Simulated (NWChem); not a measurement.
```json
[
 {"": "A", "SMILES": "F[SiH](F)S", "formula": "SiH2SF2", "geometry optimised at": "B3LYP/6-31G* (spherical d)"},
 {"": "B", "SMILES": "C(=C)=C(C)C", "formula": "C5H8", "geometry optimised at": "PBE0/def2-SVP"},
 {"": "C", "SMILES": "CO[Te][SiH3]", "formula": "CH6OSiTe", "geometry optimised at": "PBE0/def2-SVP"},
 {"": "D", "SMILES": "[Cl][InH][Br]", "formula": "InHBrCl", "geometry optimised at": "PBE0/def2-SVP"}
]
```

Question: Rank by dipole moment, lowest first, as NWChem gives it at CAM-B3LYP/def2-SVP; def2 core potentials past Kr. Flexible species stand in one conformer each, which need not be the lowest.

Answer: B (0.61 D), C (1.49 D), A (2.00 D), D (2.39 D)
